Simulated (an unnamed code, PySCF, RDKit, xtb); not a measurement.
# C3H10GeOSi: which of the isomers drawn lies lowest?, part 2 of 2

A sample of isomers of C3H10GeOSi is drawn. Aim: find which of them has the lowest free energy at 298.15 K, then its properties. The sample is small against all isomers, and the most stable one of this formula need not be in it.

xtb, the unnamed code and PySCF; isolated molecules. Earlier steps stand in the parts before.

## (11) c877a at CCSD(T)/def2-SVP

input.yaml

```yaml
crystal:
  periodic: [false, false, false]
  atoms:
    - {symbol: C, position_ang: [-1.099459, -2.317811, 0.041694]}
    - {symbol: C, position_ang: [-0.547646, -2.467443, -1.408321]}
    - {symbol: C, position_ang: [0.230882, -1.135566, -1.630712]}
    - {symbol: Ge, position_ang: [-0.869074, -0.350829, -0.167699]}
    - {symbol: O, position_ang: [-0.021792, 0.555891, 1.147785]}
    - {symbol: Si, position_ang: [1.370621, 0.217686, 2.012534]}
    - {symbol: H, position_ang: [1.591188, 1.339212, 2.986639]}
    - {symbol: H, position_ang: [2.573878, 0.107923, 1.107726]}
    - {symbol: H, position_ang: [1.249931, -1.079459, 2.775072]}
    - {symbol: H, position_ang: [-2.090118, 0.546200, -0.505222]}
    - {symbol: H, position_ang: [-2.093690, -2.758586, 0.245996]}
    - {symbol: H, position_ang: [-0.383830, -2.692211, 0.802721]}
    - {symbol: H, position_ang: [0.066954, -3.380142, -1.564650]}
    - {symbol: H, position_ang: [-1.393189, -2.529847, -2.125054]}
    - {symbol: H, position_ang: [1.287161, -1.207355, -1.298124]}
    - {symbol: H, position_ang: [0.211329, -0.709878, -2.651961]}
basis:
  gaussian:
    orbitals: def2-SVP
correlation:
  method: ccsd_t
  frozen_orbitals: {C: 1, Si: 5, H: 0, O: 1, Ge: 9}
```

Launch:

```console
dft run input.yaml --threads 4 --pin off --max-ram 7830MiB --events-out events.jsonl --progress --plain --runs-dir runs
```

Output (excerpt; [...] marks lines left out):

```text
Warning: RAYON_NUM_THREADS=4 ignored (pool sized by the plan → 4); use --threads N
Functional definition: HF
  name "HF"
[...]
1566 factors; integrals over basis functions are off by at most 1.2e-3 eV
[...]
mean field -69609.97271300 eV, -2558.1193138687 hartree, gradient 5.5e-6 eV, S^2 0.000000; 0 other end points of the search recorded, 0 dependent functions left out
18 core orbitals not correlated: weight in the atoms' cores, before any rotation towards them, 1.000 or more for the frozen orbitals, at most 0.000 for the correlated occupied ones
reference -69609.97271300 eV, -2558.1193138687 hartree; 23, 23 occupied and 115, 115 virtual orbitals, 1566 factors
second order -25.55569394 eV of doubles, -0.00000000 eV of singles
cycle   1  -26.20604727 eV  change   -6.5e-1 eV  update   1.2e-1
[...]
cycle   8  -27.14871641 eV  change    1.3e-5 eV  update   4.7e-5
perturbative correction -0.82505479 eV, -0.0303202043 hartree
Total energy: -69637.94648420 eV, -2559.1473309990 hartree
```

It took 35 s on 4 threads of Arm Neoverse V2, shared host; peak memory 1.5 GiB.

For c844b, c230a, c177b the log finds that unrestricted Hartree-Fock orbitals lie lower, a sign to watch the closed-shell reference there.

## (12) Free energies and the winner

Energies in kcal/mol from c844b; G adds the thermal terms to the CCSD(T)/def2-SVP + MP2/def2-TZVPP - MP2/def2-SVP energy. The columns left of the relaxed level are at the tight-binding geometries.

```tsv
label	SMILES	spin	GFN2-xTB	HF/STO-3G	r2SCAN-D4/def2-SVP	PBE-D3(BJ)/def2-SVP	HF/def2-SVP	MP2/def2-SVP	CCSD(T)/def2-SVP + MP2/def2-TZVPP - MP2/def2-SVP	G	share at equilibrium	T1
c844b	C=[CH][GeH2][O][SiH2]C	singlet	0.0	0.0	0.0	0.0	0.0	0.0	0.0	0.0	100.0 %	0.011
c177b	C=C(C)[SiH2][O][GeH3]	singlet	-7.5	5.3	5.2	4.2	4.7	4.4	6.9	7.0	< 0.1 %	0.011
c230a	C=CC[SiH2][O][GeH3]	singlet	-7.9	8.3	5.0	3.5	5.2	4.3	6.4	7.0	< 0.1 %	0.011
c877a	[SiH3][O][GeH]1[CH2]C[CH2]1	singlet	-12.0	-12.1	2.7	1.2	9.8	2.7	5.1	8.0	< 0.1 %	0.011
c744a	[SiH3][O][GeH2][CH]1CC1	singlet	-13.8	5.4	11.2	10.5	14.6	9.5	15.0	15.9	< 0.1 %	0.010
```

Lowest found: c844b, `C=[CH][GeH2][O][SiH2]C`, a singlet. Bond lengths: C1–C2 1.347 Å, C2–Ge4 1.950 Å, Ge4–O5 1.804 Å, C3–Si6 1.883 Å, O5–Si6 1.681 Å, C1–H7 1.104 Å, C1–H8 1.105 Å, C2–H9 1.105 Å, Ge4–H10 1.556 Å, Ge4–H11 1.548 Å, Si6–H12 1.504 Å, Si6–H13 1.512 Å, C3–H14 1.110 Å, C3–H15 1.109 Å, C3–H16 1.109 Å. Some angles: C1–C2–Ge4 122.0°, C2–Ge4–O5 109.6°, Ge4–O5–Si6 130.3°, C3–Si6–O5 111.7°, C1–C2–H9 119.5°, Ge4–C2–H9 118.6°, C2–C1–H7 122.2°, C2–C1–H8 121.8°, C2–Ge4–H10 108.5°, C2–Ge4–H11 112.9°.

```xyz
16

C    -1.9450   -1.3145    1.3823
C    -1.3178   -1.5676    0.2177
C     1.1151    1.3488   -0.3049
Ge   -2.0148   -0.9318   -1.4893
O    -0.8712    0.2679   -2.2013
Si   -0.2481    1.6906   -1.5584
H    -1.5501   -1.6667    2.3516
H    -2.8880   -0.7409    1.4230
H    -0.3735   -2.1418    0.2220
H    -3.3835   -0.2376   -1.2348
H    -2.1020   -2.0495   -2.5575
H     0.2980    2.4844   -2.7136
H    -1.3475    2.4904   -0.8962
H     1.5556    2.2993    0.0618
H     0.7175    0.7918    0.5677
H     1.9263    0.7460   -0.7615
```

## (13) Density, orbitals and dipole (PBE0/def2-SVPD)

input.yaml

```yaml
crystal:
  periodic: [false, false, false]
  atoms:
    - {symbol: C, position_ang: [-1.944961, -1.314534, 1.382275]}
    - {symbol: C, position_ang: [-1.317834, -1.567572, 0.217665]}
    - {symbol: C, position_ang: [1.115072, 1.348832, -0.304930]}
    - {symbol: Ge, position_ang: [-2.014846, -0.931842, -1.489295]}
    - {symbol: O, position_ang: [-0.871162, 0.267891, -2.201274]}
    - {symbol: Si, position_ang: [-0.248133, 1.690649, -1.558375]}
    - {symbol: H, position_ang: [-1.550098, -1.666750, 2.351595]}
    - {symbol: H, position_ang: [-2.888002, -0.740881, 1.423003]}
    - {symbol: H, position_ang: [-0.373510, -2.141760, 0.222021]}
    - {symbol: H, position_ang: [-3.383535, -0.237643, -1.234804]}
    - {symbol: H, position_ang: [-2.101979, -2.049455, -2.557475]}
    - {symbol: H, position_ang: [0.297996, 2.484387, -2.713587]}
    - {symbol: H, position_ang: [-1.347451, 2.490383, -0.896186]}
    - {symbol: H, position_ang: [1.555561, 2.299341, 0.061822]}
    - {symbol: H, position_ang: [0.717468, 0.791767, 0.567718]}
    - {symbol: H, position_ang: [1.926293, 0.746046, -0.761465]}
basis:
  gaussian: {orbitals: def2-SVPD}
hamiltonian: {xc: {name: PBE0}}
output: {forces: true, orbitals: {seedname: orbitals}}
```

Launch:

```console
dft run input.yaml --threads 4 --pin off --max-ram 7830MiB --events-out events.jsonl --progress --plain --runs-dir runs
```

Output (excerpt; [...] marks lines left out):

```text
Warning: RAYON_NUM_THREADS=4 ignored (pool sized by the plan → 4); use --threads N
Functional definition: PBE0
  name "PBE0"
[...]
2021 factors; their error is unknown
[...]
mean field -69688.15807441 eV, -2560.9925729044 hartree, gradient 1.7e-5 eV, S^2 0.000000; 0 other end points of the search recorded, 0 dependent functions left out
[...]
reference -69688.15811854 eV, -2560.9925745261 hartree; 41, 41 occupied and 184, 184 virtual orbitals, 2021 factors
[...]
Atom 11 at     0.297996     2.484387    -2.713587 Å, force    -0.083650    -0.109466     0.143883 eV/Å
Atom 12 at    -1.347451     2.490383    -0.896186 Å, force     0.141069    -0.143480    -0.095729 eV/Å
Atom 13 at     1.555561     2.299341     0.061822 Å, force    -0.125701    -0.248978    -0.100758 eV/Å
Atom 14 at     0.717468     0.791767     0.567718 Å, force     0.120987     0.159120    -0.225788 eV/Å
Atom 15 at     1.926293     0.746046    -0.761465 Å, force    -0.207509     0.166998     0.126393 eV/Å
Dipole moment:    -0.025199    -0.196041     0.391688 e Å
```

Run time: 6.9 s. Hardware: 4 threads of Arm Neoverse V2, shared host; peak memory 0.91 GiB.

## (14) Electronic excitations (TD-PBE0/def2-SVPD)

An in-house driver calls PySCF's response routines at TD-PBE0/def2-SVPD; it has no typed input.

Output:

```text
coarse grid: 59272 points
cycle   1  E = -2560.8490919128  dE = -4.306e-01  |g| = 8.748e-01  |ddm| = 5.029e+00
cycle   2  E = -2560.4952489304  dE =  3.538e-01  |g| = 1.578e+00  |ddm| = 3.211e+00
cycle   3  E = -2560.9824106047  dE = -4.872e-01  |g| = 2.180e-01  |ddm| = 2.313e+00
cycle   4  E = -2560.9921612406  dE = -9.751e-03  |g| = 5.113e-02  |ddm| = 3.756e-01
cycle   5  E = -2560.9926874733  dE = -5.262e-04  |g| = 6.908e-03  |ddm| = 7.844e-02
cycle   6  E = -2560.9927028405  dE = -1.537e-05  |g| = 1.455e-03  |ddm| = 1.752e-02
cycle   7  E = -2560.9927033579  dE = -5.174e-07  |g| = 6.023e-04  |ddm| = 2.911e-03
final grid: 123520 points
cycle   8  E = -2560.9927198671  dE = -8.453e-08  |g| = 1.002e-03  |ddm| = 1.220e-02
cycle   9  E = -2560.9927193171  dE =  5.499e-07  |g| = 1.750e-03  |ddm| = 3.094e-03
cycle  10  E = -2560.9927201232  dE = -8.060e-07  |g| = 1.159e-04  |ddm| = 1.994e-03
cycle  11  E = -2560.9927201261  dE = -2.966e-09  |g| = 1.253e-05  |ddm| = 1.629e-04
cycle  12  E = -2560.9927201262  dE = -3.638e-11  |g| = 5.195e-06  |ddm| = 3.650e-05
converged SCF energy = -2560.9927201262

Static polarisability (au): isotropic 97.323, principal 87.642 96.803 107.525

Singlet excitations
state   eV       nm        f      main configurations
  1   5.8880    210.6   0.00598   H->L 0.80
  2   6.3506    195.2   0.00401   H-2->L 0.63, H-1->L 0.26
  3   6.7620    183.4   0.12483   H-3->L 0.39, H-1->L 0.34, H->L 0.13
  4   6.9622    178.1   0.10499   H-3->L 0.35, H-1->L 0.26, H-2->L 0.19
  5   7.2533    170.9   0.00385   H->L+1 0.60, H->L+2 0.24
  6   7.3784    168.0   0.01358   H-4->L 0.83
  7   7.4905    165.5   0.02518   H->L+2 0.61, H->L+1 0.24
  8   7.5643    163.9   0.00125   H-1->L+1 0.30, H-2->L+1 0.29, H-2->L+2 0.14

Triplet excitations (Tamm-Dancoff, eV): 4.1252 5.4894 6.1005
```

The roots found:

```tsv
excited state	energy (eV)	strength
1	5.888	0.0060
2	6.351	0.0040
3	6.762	0.1248
4	6.962	0.1050
5	7.253	0.0039
6	7.378	0.0136
7	7.490	0.0252
8	7.564	0.0013
```

## (15) NMR shieldings (GIAO PBE0/pcSseg-1)

An in-house driver calls PySCF's response routines at GIAO PBE0/pcSseg-1; it has no typed input.

Output:

```text
coarse grid: 59272 points
cycle   1  E = -2561.0466149918  dE = -4.555e-01  |g| = 1.195e+00  |ddm| = 3.597e+00
cycle   2  E = -2560.6670924220  dE =  3.795e-01  |g| = 1.805e+00  |ddm| = 1.984e+00
cycle   3  E = -2561.1993506007  dE = -5.323e-01  |g| = 3.621e-01  |ddm| = 1.593e+00
cycle   4  E = -2561.2229490779  dE = -2.360e-02  |g| = 7.764e-02  |ddm| = 2.863e-01
cycle   5  E = -2561.2238083000  dE = -8.592e-04  |g| = 1.142e-02  |ddm| = 6.246e-02
cycle   6  E = -2561.2238385419  dE = -3.024e-05  |g| = 2.619e-03  |ddm| = 1.482e-02
cycle   7  E = -2561.2238400937  dE = -1.552e-06  |g| = 4.089e-04  |ddm| = 2.970e-03
final grid: 123520 points
cycle   8  E = -2561.2238752116  dE = -1.084e-07  |g| = 5.335e-04  |ddm| = 2.131e-03
cycle   9  E = -2561.2238751646  dE =  4.699e-08  |g| = 7.440e-04  |ddm| = 1.017e-03
cycle  10  E = -2561.2238752656  dE = -1.010e-07  |g| = 1.222e-04  |ddm| = 5.805e-04
cycle  11  E = -2561.2238752683  dE = -2.727e-09  |g| = 1.406e-05  |ddm| = 8.556e-05
cycle  12  E = -2561.2238752684  dE = -3.365e-11  |g| = 4.400e-06  |ddm| = 1.860e-05
converged SCF energy = -2561.2238752684

GIAO shielding tensors (ppm)
atom      isotropic    diamagn.    paramagn.     s11        s22        s33       span
  0 C       37.726     255.371    -217.646    -88.171     43.526    157.822    245.993
  1 C       35.636     261.171    -225.535    -85.877     24.333    168.451    254.329
  2 C      181.134     257.907     -76.773    167.949    183.391    192.062     24.113
  3 Ge    1351.326    2754.288   -1402.962   1276.297   1310.315   1467.365    191.067
  4 O      298.505     401.429    -102.924    230.595    307.351    357.569    126.974
  5 Si     360.109     879.305    -519.197    300.096    353.427    426.803    126.706
  6 H       24.617      30.224      -5.607     21.400     23.998     28.453      7.053
  7 H       24.825      30.731      -5.906     20.752     24.204     29.519      8.767
  8 H       24.322      33.918      -9.595     21.545     24.569     26.853      5.308
  9 H       25.944      27.821      -1.876     20.326     21.867     35.640     15.313
 10 H       25.741      26.485      -0.745     19.524     21.108     36.589     17.065
 11 H       26.078      27.676      -1.597     22.202     24.545     31.488      9.287
 12 H       26.094      29.595      -3.501     22.754     24.959     30.570      7.816
 13 H       31.215      30.503       0.711     27.320     27.459     38.865     11.545
 14 H       30.545      36.223      -5.678     25.538     29.845     36.253     10.715
 15 H       30.569      32.762      -2.193     27.039     28.291     36.376      9.337
```

Isotropic shieldings (absolute, not shifts):

```tsv
atoms	shielding (ppm)
C1	37.7
C2	35.6
C3	181.1
Ge4	1351.3
O5	298.5
Si6	360.1
H7	24.62
H8	24.82
H9	24.32
H10	25.94
H11	25.74
H12	26.08
H13	26.09
H14	31.21
H15	30.55
H16	30.57
```

## (16) The cation at the same geometry (PBE0/def2-SVPD)

Changes to input.yaml since step 13:

```diff
@@ -20,4 +20,9 @@
 basis:
-  gaussian: {orbitals: def2-SVPD}
-hamiltonian: {xc: {name: PBE0}}
-output: {forces: true, orbitals: {seedname: orbitals}}
+  gaussian:
+    orbitals: def2-SVPD
+total_charge: 1
+magnetization:
+  spin_polarized: true
+  initial_magnetization: 1
+hamiltonian:
+  xc: {name: PBE0}
```

Launch:

```console
dft run input.yaml --threads 4 --pin off --max-ram 7830MiB --events-out events.jsonl --progress --plain --runs-dir runs
```

Output (excerpt; [...] marks lines left out):

```text
Warning: RAYON_NUM_THREADS=4 ignored (pool sized by the plan → 4); use --threads N
[... 2 set-up lines as earlier in the session ...]
[...]
2021 factors; their error is unknown
[...]
mean field -69678.45498841 eV, -2560.6359910711 hartree, gradient 1.8e-5 eV, S^2 0.759135; 5 other end points of the search recorded, 0 dependent functions left out
reference -69678.45503160 eV, -2560.6359926582 hartree; 41, 40 occupied and 184, 185 virtual orbitals, 2021 factors
Total energy: -69678.45503160 eV, -2560.6359926582 hartree
```

Wall time 18 s (4 threads of Arm Neoverse V2, shared host); peak memory 1.2 GiB.

Difference from the parent: 9.70 eV.

## (17) The anion at the same geometry (PBE0/def2-SVPD)

Changes to input.yaml since step 16:

```diff
@@ -20,9 +20,6 @@
 basis:
-  gaussian:
-    orbitals: def2-SVPD
-total_charge: 1
-magnetization:
-  spin_polarized: true
-  initial_magnetization: 1
-hamiltonian:
-  xc: {name: PBE0}
+  gaussian: {orbitals: def2-SVPD}
+total_charge: -1
+magnetization: {spin_polarized: true, initial_magnetization: 1}
+hamiltonian: {xc: pbe0}
+scf: {lower_state_search: off}
```

Launch:

```console
dft run input.yaml --threads 4 --pin off --max-ram 7830MiB --events-out events.jsonl --progress --plain --runs-dir runs
```

Output (excerpt; [...] marks lines left out):

```text
Warning: RAYON_NUM_THREADS=4 ignored (pool sized by the plan → 4); use --threads N
[... 2 set-up lines as earlier in the session ...]
[...]
2021 factors; their error is unknown
[...]
mean field -69687.39896623 eV, -2560.9646761933 hartree, gradient 7.4e-6 eV, S^2 0.755089; 0 other end points of the search recorded, 0 dependent functions left out
reference -69687.39901412 eV, -2560.9646779534 hartree; 42, 41 occupied and 183, 184 virtual orbitals, 2021 factors
Total energy: -69687.39901412 eV, -2560.9646779534 hartree
Checks for a lower state left out: stability, starts, cluster_reference, orbital_swaps, neighbouring_geometries, increment
```

Wall time 6.6 s (4 threads of Arm Neoverse V2, shared host); peak memory 0.99 GiB.

Parent less the species with the added electron: -0.76 eV. The extra electron isn't bound at this geometry, so the number measures the basis, not the molecule.

## (18) The triplet at the same geometry (PBE0/def2-SVPD)

Changes to input.yaml since step 17:

```diff
@@ -21,5 +21,3 @@
   gaussian: {orbitals: def2-SVPD}
-total_charge: -1
-magnetization: {spin_polarized: true, initial_magnetization: 1}
-hamiltonian: {xc: pbe0}
-scf: {lower_state_search: off}
+magnetization: {spin_polarized: true, initial_magnetization: 2}
+hamiltonian: {xc: {name: PBE0}}
```

Launch:

```console
dft run input.yaml --threads 4 --pin off --max-ram 7830MiB --events-out events.jsonl --progress --plain --runs-dir runs
```

Output (excerpt; [...] marks lines left out):

```text
Warning: RAYON_NUM_THREADS=4 ignored (pool sized by the plan → 4); use --threads N
[... 2 set-up lines as earlier in the session ...]
[...]
2021 factors; their error is unknown
[...]
mean field -69684.09169870 eV, -2560.8431363536 hartree, gradient 1.3e-5 eV, S^2 2.008335; 0 other end points of the search recorded, 0 dependent functions left out
reference -69684.09174325 eV, -2560.8431379904 hartree; 42, 40 occupied and 183, 185 virtual orbitals, 2021 factors
Total energy: -69684.09174325 eV, -2560.8431379904 hartree
```

Run time: 9.6 s. Hardware: 4 threads of Arm Neoverse V2, shared host; peak memory 1.1 GiB.

It lies 4.07 eV above the singlet.

## (19) What came out

What follows sums up all 2 parts.

| quantity | value |
| --- | --- |
| lowest structure found | C=[CH][GeH2][O][SiH2]C, singlet |
| next finalist | C=C(C)[SiH2][O][GeH3], singlet, 7.0 kcal/mol higher in G |
| share at equilibrium, among the finalists | 100.0 % |
| funnel | 41 starts, 40 minima at GFN2-xTB, 16 screening runs, 5 relaxed, 5 ranked |
| dipole moment (PBE0/def2-SVPD) | 2.11 D |
| HOMO energy (PBE0/def2-SVPD) | -8.03 eV |
| LUMO energy (PBE0/def2-SVPD) | -0.90 eV |
| HOMO–LUMO gap (PBE0/def2-SVPD) | 7.12 eV |
| lowest excitation (TD-PBE0/def2-SVPD) | 5.89 eV (f = 0.006) |
| strongest of the states computed, same level | 6.76 eV (f = 0.125) |
| lowest triplet excitation, same level, Tamm-Dancoff | 4.13 eV |
| vertical ionisation energy | 9.70 eV |
| vertical electron affinity | -0.76 eV (unbound: the value depends on the basis) |
| vertical triplet less singlet | +4.07 eV |

The search ends on `C=[CH][GeH2][O][SiH2]C`. The margin of 7.0 kcal/mol over the next finalist is beyond the usual error of the last level; it says nothing of structures that weren't ranked. r2SCAN-D4/def2-SVP, PBE-D3(BJ)/def2-SVP, HF/def2-SVP and MP2/def2-SVP already put its bonding pattern lowest among the structures in one piece; GFN2-xTB favours the singlet [SiH3][O][GeH2][CH]1CC1 (c744c, not a finalist); HF/STO-3G favours the singlet [SiH3][O][GeH]1[CH2]C[CH2]1. 9 minima inside the window were never screened. The search is not exhaustive (a finite list of starts, one conformer a finalist), so a lower isomer can't be ruled out. Only 14 drawn patterns were tried, so whole families of isomers are missing, and the result ranks this sample alone.
